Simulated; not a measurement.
# C2H5ClSi, SMILES C=C([SiH3])Cl: vertical energies of changing the electron count

Program: an electronic-structure code through its Python package.

At the Python prompt:
```pycon
>>> import dft as az
>>> from ase import Atoms
>>> def total_energy(molecule, charge=0, unpaired=0):
...     calc = molecule.calculation().basis(gaussian="def2-SVPD").functional("B3LYP", dispersion="d3bj")
...     if charge:
...         calc = calc.charge(charge)
...     if unpaired:
...         calc = calc.spin("collinear", total=unpaired)
...     return calc.run(threads=1, pin="off").report["free_energy_ev"]
...
>>> atoms = Atoms(["C", "C", "Si", "Cl", "H", "H", "H", "H", "H"], positions=[
...     (-0.6529, 1.2404, -0.4987),
...     (-0.2299, 0.0317, -0.6346),
...     (0.5666, -0.8817, 0.7517),
...     (-0.3329, -0.731, -2.2004),
...     (-1.1756, 1.7865, -1.3624),
...     (-0.6339, 1.8596, 0.4176),
...     (2.022, -1.2366, 0.4046),
...     (-0.1149, -2.1058, 1.0818),
...     (0.6399, -0.0094, 2.0232),
... ])
>>> geometry = az.Crystal.molecule_from_ase(atoms)
>>> # total-energy differences at one geometry
>>> parent = total_energy(geometry, 0, 0)

>>> cation = total_energy(geometry, 1, 1)
>>> print(f"E(N)   = {parent:.5f} eV")
E(N)   = -22548.46947 eV
>>> print(f"E(N-1) = {cation:.5f} eV  (1 unpaired)")
E(N-1) = -22538.47911 eV  (1 unpaired)
>>> print(f"vertical ionisation energy {cation - parent:.3f} eV")
vertical ionisation energy 9.990 eV
>>> anion = total_energy(geometry, -1, 1)
>>> print(f"E(N+1) = {anion:.5f} eV  (1 unpaired)")
E(N+1) = -22547.43765 eV  (1 unpaired)
>>> print(f"vertical electron affinity {parent - anion:.3f} eV" + ("" if anion < parent else " (unbound in this basis)"))
vertical electron affinity -1.032 eV (unbound in this basis)
>>> print(f"fundamental gap IP - EA = {cation + anion - 2 * parent:.3f} eV")
fundamental gap IP - EA = 11.022 eV
```

At this unrelaxed geometry removing an electron costs 9.99 eV and an added one is unbound in this basis (by 1.03 eV).

Total energies depend on the basis set; only differences at equal settings carry meaning. The geometry is a force-field or estimated start, not a minimum of this method, and the basis set is short of its limit. All parts are taken at fixed geometry, without zero-point energy. At an unrelaxed start these energies can be a whole eV from those at the minimum, and a small affinity can change sign. b3lyp holds the VWN-RPA fit, as in Gaussian; the form of ORCA and Turbomole is b3lyp5. A negative electron affinity means that the anion is unbound here; its size hangs on the basis and tends to about zero as the basis grows, and so does its part in any gap built on it. The whole script took 46 s on 1 thread of Arm Neoverse V1, on a shared host, peak memory 0.49 GiB.

(Lines on the test bed's own set-up are left out of the output.)
